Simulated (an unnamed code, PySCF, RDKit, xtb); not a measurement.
# CTeSF−: from the formula to a structure, part 2 of 2

Given the formula CTeSF− (charge -1) and nothing else, which arrangement of the atoms is the most stable in the gas at 298.15 K, and what are its properties?

xtb, the unnamed code and PySCF; isolated molecules. Earlier steps stand in the parts before.

**13. Density, orbitals and dipole (PBE0/def2-TZVPD)**

The input, input.yaml:

```yaml
crystal:
  periodic: [false, false, false]
  atoms:
    - {symbol: C, position_ang: [-2.090239, -0.238195, 0.085838]}
    - {symbol: F, position_ang: [-2.422831, 0.632126, -0.929757]}
    - {symbol: S, position_ang: [-1.070534, -1.471540, -0.331360]}
    - {symbol: Te, position_ang: [-2.988461, 0.266226, 1.885401]}
basis:
  gaussian:
    orbitals: def2-TZVPD
hamiltonian:
  xc: pbe0
total_charge: -1
output:
  forces: true
  orbitals: {seedname: orbitals}
```

On the command line:

```bash
$ dft run input.yaml --threads 1 --pin off --max-ram 2610MiB --events-out events.jsonl --progress --plain --runs-dir runs
```

Output, shortened:

```text
Warning: RAYON_NUM_THREADS=1 ignored (pool sized by the plan → 1); use --threads N
Functional definition: PBE0
  name "PBE0"
[...]
1163 factors; their error is unknown
[...]
mean field -21878.79730106 eV, -804.0309708324 hartree, gradient 3.2e-5 eV, S^2 0.000000; 0 other end points of the search recorded, 0 dependent functions left out
[...]
reference -21878.79734509 eV, -804.0309724506 hartree; 28, 28 occupied and 154, 154 virtual orbitals, 1163 factors
Total energy: -21878.79734509 eV, -804.0309724506 hartree
Atom 0 at    -2.090239    -0.238195     0.085838 Å, force     0.057776    -0.004881    -0.183578 eV/Å
Atom 1 at    -2.422831     0.632126    -0.929757 Å, force     0.136044    -0.333048     0.358953 eV/Å
Atom 2 at    -1.070534    -1.471540    -0.331360 Å, force    -0.358875     0.436431     0.141008 eV/Å
Atom 3 at    -2.988461     0.266226     1.885401 Å, force     0.165055    -0.098502    -0.316383 eV/Å
Dipole moment:    -0.227023     0.201463     0.272814 e Å
```

It took 22 s on 1 thread of Intel Xeon at 2.50GHz (Skylake/Cascade Lake), shared host.

**14. Frequencies after a tight-binding relaxation (GFN2-xTB)**

The input, start.xyz:

```xyz
4
c318a
C     -2.090239    -0.238195     0.085838
F     -2.422831     0.632126    -0.929757
S     -1.070534    -1.471540    -0.331360
Te    -2.988461     0.266226     1.885401
```

On the command line:

```bash
$ xtb start.xyz --gfn 2 --ohess tight --chrg -1
```

Output, shortened:

```text
* xtb version 6.7.1
[...]
          :  # basis functions                  28          :
[...]
          :  # electrons                        24          :
[...]
          :  Hamiltonian                  GFN2-xTB          :
[...]
          :  net charge                         -1          :
          :  unpaired electrons                  0          :
[...]
   *** convergence criteria satisfied after 15 iterations ***
[...]
   *** GEOMETRY OPTIMIZATION CONVERGED AFTER 7 ITERATIONS ***
[...]
   *** convergence criteria satisfied after 3 iterations ***
[...]
         ::                     SUMMARY                     ::
         :::::::::::::::::::::::::::::::::::::::::::::::::::::
         :: total energy             -13.405593278700 Eh    ::
         :: gradient norm              0.000081906389 Eh/a0 ::
         :: HOMO-LUMO gap              1.740872489839 eV    ::
         ::.................................................::
         :: SCC energy               -13.448942977235 Eh    ::
         :: -> isotropic ES            0.131651565346 Eh    ::
         :: -> anisotropic ES         -0.012770986802 Eh    ::
         :: -> anisotropic XC         -0.008344646640 Eh    ::
         :: -> dispersion             -0.003511723347 Eh    ::
         :: repulsion energy           0.043349698534 Eh    ::
         :: add. restraining           0.000000000000 Eh    ::
         :: total charge              -1.000000000000 e     ::
         :::::::::::::::::::::::::::::::::::::::::::::::::::::
[...]
        12        2.0000           -0.1387961              -3.7768 (HOMO)
        13                         -0.0748197              -2.0359 (LUMO)
[...]
     #   Z          covCN         q      C6AA      α(0)
     1   6 C        2.668     0.134    25.050     8.190
     2   9 F        0.847    -0.304    12.367     4.155
     3  16 S        1.124    -0.667   169.991    22.047
     4  52 Te       1.060    -0.163   441.898    39.173
[...]
molecular dipole:
                 x           y           z       tot (Debye)
 q only:        3.138       1.346       0.384
   full:        3.508       1.174      -0.446       9.470
molecular quadrupole (traceless):
[...]
          | TOTAL ENERGY              -13.405593278630 Eh   |
          | TOTAL ENTHALPY            -13.392665007699 Eh   |
          | TOTAL FREE ENERGY         -13.428045574234 Eh   |
          | GRADIENT NORM               0.000081978537 Eh/α |
[...]
```

**15. Electronic excitations (TD-PBE0/def2-SVPD)**

An in-house driver calls PySCF's response routines at TD-PBE0/def2-SVPD; it has no typed input.

Output:

```text
coarse grid: 24824 points
cycle   1  E = -800.2473018840  dE = -2.433e+01  |g| = 3.295e+00  |ddm| = 1.067e+01
cycle   2  E = -743.5814089806  dE =  5.667e+01  |g| = 1.555e+01  |ddm| = 3.017e+01
cycle   3  E = -795.6534889313  dE = -5.207e+01  |g| = 3.767e+00  |ddm| = 1.845e+01
cycle   4  E = -801.9625009472  dE = -6.309e+00  |g| = 1.628e+00  |ddm| = 1.873e+01
cycle   5  E = -802.7793488851  dE = -8.168e-01  |g| = 1.450e+00  |ddm| = 5.245e+00
cycle   6  E = -803.5637390765  dE = -7.844e-01  |g| = 7.321e-01  |ddm| = 2.269e+00
cycle   7  E = -803.5882106677  dE = -2.447e-02  |g| = 6.223e-01  |ddm| = 1.231e+00
cycle   8  E = -803.7296600465  dE = -1.414e-01  |g| = 1.072e-01  |ddm| = 7.786e-01
cycle   9  E = -803.7315897360  dE = -1.930e-03  |g| = 7.816e-02  |ddm| = 1.705e-01
cycle  10  E = -803.7328337943  dE = -1.244e-03  |g| = 1.580e-02  |ddm| = 6.320e-02
cycle  11  E = -803.7329159518  dE = -8.216e-05  |g| = 2.171e-03  |ddm| = 2.564e-02
cycle  12  E = -803.7329172814  dE = -1.330e-06  |g| = 1.501e-03  |ddm| = 5.685e-03
final grid: 48608 points
cycle  13  E = -803.7329179199  dE =  1.629e-06  |g| = 2.467e-03  |ddm| = 7.001e-03
cycle  14  E = -803.7329117034  dE =  6.216e-06  |g| = 4.582e-03  |ddm| = 1.159e-02
cycle  15  E = -803.7329205371  dE = -8.834e-06  |g| = 3.809e-04  |ddm| = 7.368e-03
cycle  16  E = -803.7329205772  dE = -4.011e-08  |g| = 8.962e-05  |ddm| = 4.486e-04
cycle  17  E = -803.7329205795  dE = -2.279e-09  |g| = 2.179e-05  |ddm| = 1.159e-04
cycle  18  E = -803.7329205796  dE = -1.518e-10  |g| = 1.268e-05  |ddm| = 3.745e-05
converged SCF energy = -803.7329205796

Static polarisability (au): isotropic 109.079, principal 77.955 92.004 157.279

Singlet excitations
state   eV       nm        f      main configurations
  1   2.2441    552.5   0.00002   H->L 0.99
  2   3.3244    373.0   0.15929   H-1->L 0.85, H->L+1 0.10
  3   3.4439    360.0   0.00008   H-2->L 0.99
  4   3.4914    355.1   0.06950   H->L+1 0.86, H-1->L 0.09
  5   3.8796    319.6   0.01223   H-1->L+1 0.95
  6   4.4138    280.9   0.00913   H->L+2 0.86, H->L+3 0.08
  7   4.4579    278.1   0.07973   H->L+3 0.67, H->L+5 0.24
  8   4.6407    267.2   0.00110   H->L+4 0.99

Triplet excitations (Tamm-Dancoff, eV): 2.0432 2.1445 3.1179
```

The roots found:

| excited state | energy (eV) | strength |
| --- | --- | --- |
| 1 | 2.244 | 0.0000 |
| 2 | 3.324 | 0.1593 |
| 3 | 3.444 | 0.0001 |
| 4 | 3.491 | 0.0695 |
| 5 | 3.880 | 0.0122 |
| 6 | 4.414 | 0.0091 |
| 7 | 4.458 | 0.0797 |
| 8 | 4.641 | 0.0011 |

**16. One electron fewer at the same geometry (PBE0/def2-TZVPD)**

The input, input.yaml:

```yaml
basis:
  gaussian: {orbitals: def2-TZVPD}
crystal:
  periodic: [false, false, false]
  atoms:
    - {symbol: C, position_ang: [-2.090239, -0.238195, 0.085838]}
    - {symbol: F, position_ang: [-2.422831, 0.632126, -0.929757]}
    - {symbol: S, position_ang: [-1.070534, -1.471540, -0.331360]}
    - {symbol: Te, position_ang: [-2.988461, 0.266226, 1.885401]}
total_charge: 0
magnetization: {spin_polarized: true, initial_magnetization: 1}
hamiltonian: {xc: {name: PBE0}}
```

On the command line:

```bash
$ dft run input.yaml --threads 1 --pin off --max-ram 2610MiB --events-out events.jsonl --progress --plain --runs-dir runs
```

Output:

```text
Warning: RAYON_NUM_THREADS=1 ignored (pool sized by the plan → 1); use --threads N
Functional definition: PBE0
  name "PBE0"
  parameter a = 0.25
  parameter kappa = 0.804
  parameter beta = 0.06672455060314922
  exchange = (1 - a)*pbe_x(kappa = kappa, mu = beta*pi^2/3) + a*exact_x
  correlation = pbe_c(beta = beta)
1163 factors; their error is unknown
mean field evaluation 1: about -21872.7818 eV, gradient 2.3e1 eV
mean field evaluation 2: about -21860.1276 eV, gradient 5.1e1 eV
mean field evaluation 4: about -21875.3426 eV, gradient 6.8e0 eV
mean field evaluation 8: about -21875.6356 eV, gradient 2.2e-1 eV
mean field evaluation 16: about -21875.8370 eV, gradient 2.3e-3 eV
mean field evaluation 32: about -21875.8370 eV, gradient 1.2e-5 eV
mean field -21875.83695194 eV, -803.9221800089 hartree, gradient 1.2e-5 eV, S^2 0.755695; 3 other end points of the search recorded, 0 dependent functions left out
reference -21875.83699279 eV, -803.9221815101 hartree; 28, 27 occupied and 154, 155 virtual orbitals, 1163 factors
Total energy: -21875.83699279 eV, -803.9221815101 hartree
```

It took 83 s on 1 thread of Intel Xeon at 2.50GHz (Skylake/Cascade Lake), shared host; peak memory 0.76 GiB.

Difference from the parent: 2.96 eV.

**17. The triplet at the same geometry (PBE0/def2-TZVPD)**

The input, input.yaml:

```yaml
crystal:
  periodic: [false, false, false]
  atoms:
    - {symbol: C, position_ang: [-2.090239, -0.238195, 0.085838]}
    - {symbol: F, position_ang: [-2.422831, 0.632126, -0.929757]}
    - {symbol: S, position_ang: [-1.070534, -1.471540, -0.331360]}
    - {symbol: Te, position_ang: [-2.988461, 0.266226, 1.885401]}
basis:
  gaussian:
    orbitals: def2-TZVPD
total_charge: -1
magnetization:
  spin_polarized: true
  initial_magnetization: 2
hamiltonian:
  xc: pbe0
```

On the command line:

```bash
$ dft run input.yaml --threads 1 --pin off --max-ram 2610MiB --events-out events.jsonl --progress --plain --runs-dir runs
```

Output:

```text
Warning: RAYON_NUM_THREADS=1 ignored (pool sized by the plan → 1); use --threads N
Functional definition: PBE0
  name "PBE0"
  parameter a = 0.25
  parameter kappa = 0.804
  parameter beta = 0.06672455060314922
  exchange = (1 - a)*pbe_x(kappa = kappa, mu = beta*pi^2/3) + a*exact_x
  correlation = pbe_c(beta = beta)
1163 factors; their error is unknown
mean field evaluation 1: about -21874.2265 eV, gradient 2.4e1 eV
mean field evaluation 2: about -21870.7204 eV, gradient 4.2e1 eV
mean field evaluation 4: about -21876.3766 eV, gradient 5.5e0 eV
mean field evaluation 8: about -21876.5794 eV, gradient 6.6e-2 eV
mean field evaluation 16: about -21876.7791 eV, gradient 5.5e-4 eV
mean field evaluation 32: about -21876.6174 eV, gradient 2.1e-1 eV
mean field -21876.77911638 eV, -803.9568039136 hartree, gradient 5.1e-6 eV, S^2 2.014564; 8 other end points of the search recorded, 0 dependent functions left out
reference -21876.77915735 eV, -803.9568054192 hartree; 29, 27 occupied and 153, 155 virtual orbitals, 1163 factors
Total energy: -21876.77915735 eV, -803.9568054192 hartree
```

It took 2 min on 1 thread of Intel Xeon at 2.50GHz (Skylake/Cascade Lake), shared host; peak memory 0.77 GiB.

It lies 2.02 eV above the singlet.

**18. Stability of the closed-shell solution (PBE0/def2-SVP)**

The input, run.py:

```python
from pyscf import gto, dft

mol = gto.M(
    atom='C -2.090239 -0.238195 0.085838; F -2.422831 0.632126 -0.929757; S -1.070534 -1.471540 -0.331360; Te -2.988461 0.266226 1.885401',
    verbose=3,
    max_memory=1860,
    charge=-1,
    basis='def2-svp',
    ecp={'Te': 'def2-svp'},
)

mf = dft.RKS(mol, xc='pbe0')
mf = mf.density_fit(auxbasis='def2-universal-jkfit')
mf.grids.level = 3
mf.max_cycle = 100
mf.kernel()
if not mf.converged:
    mf = mf.newton().run(mf.mo_coeff, mf.mo_occ)

e_final = mf.e_tot
print(f'total energy: {e_final:.8f} hartree')
mo_i, mo_e, stable_i, stable_e = mf.stability(internal=True, external=True, return_status=True)
print('stable: internal', stable_i, 'external', stable_e)
```

On the command line:

```bash
$ OMP_NUM_THREADS=1 python run.py
```

Output:

```text
converged SCF energy = -803.703929010567
total energy: -803.70392901 hartree
<class 'pyscf.df.df_jk.DFRKS'> wavefunction is stable in the internal stability analysis
<class 'pyscf.df.df_jk.DFRKS'> wavefunction is stable in the real -> complex stability analysis
<class 'pyscf.df.df_jk.DFRKS'> wavefunction is stable in the RHF/RKS -> UHF/UKS stability analysis
stable: internal True external True
```

**19. Outcome**

What follows sums up all 2 parts.

```
                                                               quantity                                                                    value
                                                 lowest structure found                                                 FC(=S)[Te-], singlet, Cs
                                                          next finalist                           F[Te][C-]=S, singlet, 7.7 kcal/mol higher in G
                              share at equilibrium, among the finalists                                                                  100.0 %
                                                                 funnel  18 starts, 11 minima at GFN2-xTB, 8 screening runs, 3 relaxed, 3 ranked
         harmonic wavenumbers, lowest and highest (r2SCAN-D4/def2-SVPD)                                                        228 and 1058 cm⁻¹
                                    rotational constants, same geometry                                            0.2422, 0.04822, 0.04022 cm⁻¹
                                          HOMO energy (PBE0/def2-TZVPD)                                                                 -1.15 eV
                                          LUMO energy (PBE0/def2-TZVPD)                                                                  2.45 eV
HOMO–LUMO gap (to an unbound level, set by the basis) (PBE0/def2-TZVPD)                                                                  3.60 eV
                                  lowest excitation (TD-PBE0/def2-SVPD)                                                      2.24 eV (f = 0.000)
                           strongest of the states computed, same level                                                      3.32 eV (f = 0.159)
                    lowest triplet excitation, same level, Tamm-Dancoff                                                                  2.04 eV
                                             vertical detachment energy                                                                  2.96 eV
                                          vertical triplet less singlet                                                                 +2.02 eV
```

The search ends on `FC(=S)[Te-]`. The margin of 7.7 kcal/mol over the next finalist is beyond the usual error of the last level; it says nothing of structures that weren't ranked. r2SCAN-D4/def2-SVPD, r2SCAN-D4/def2-SVPD, relaxed, HF/def2-SVPD and MP2/def2-SVPD already put its bonding pattern lowest among the structures in one piece. A large T1 diagnostic among the finalists warns that one reference determinant may not suffice. It concerns: the finalist F[Te][C-]=S (singlet). Spin-orbit coupling, which matters for elements this heavy, is left out. In an anion, excitations above the detachment energy lie in the continuum and hang on the basis, so they needn't be bound states. Lowest found is not proven lowest: the search is finite, and each finalist counts with one conformer.
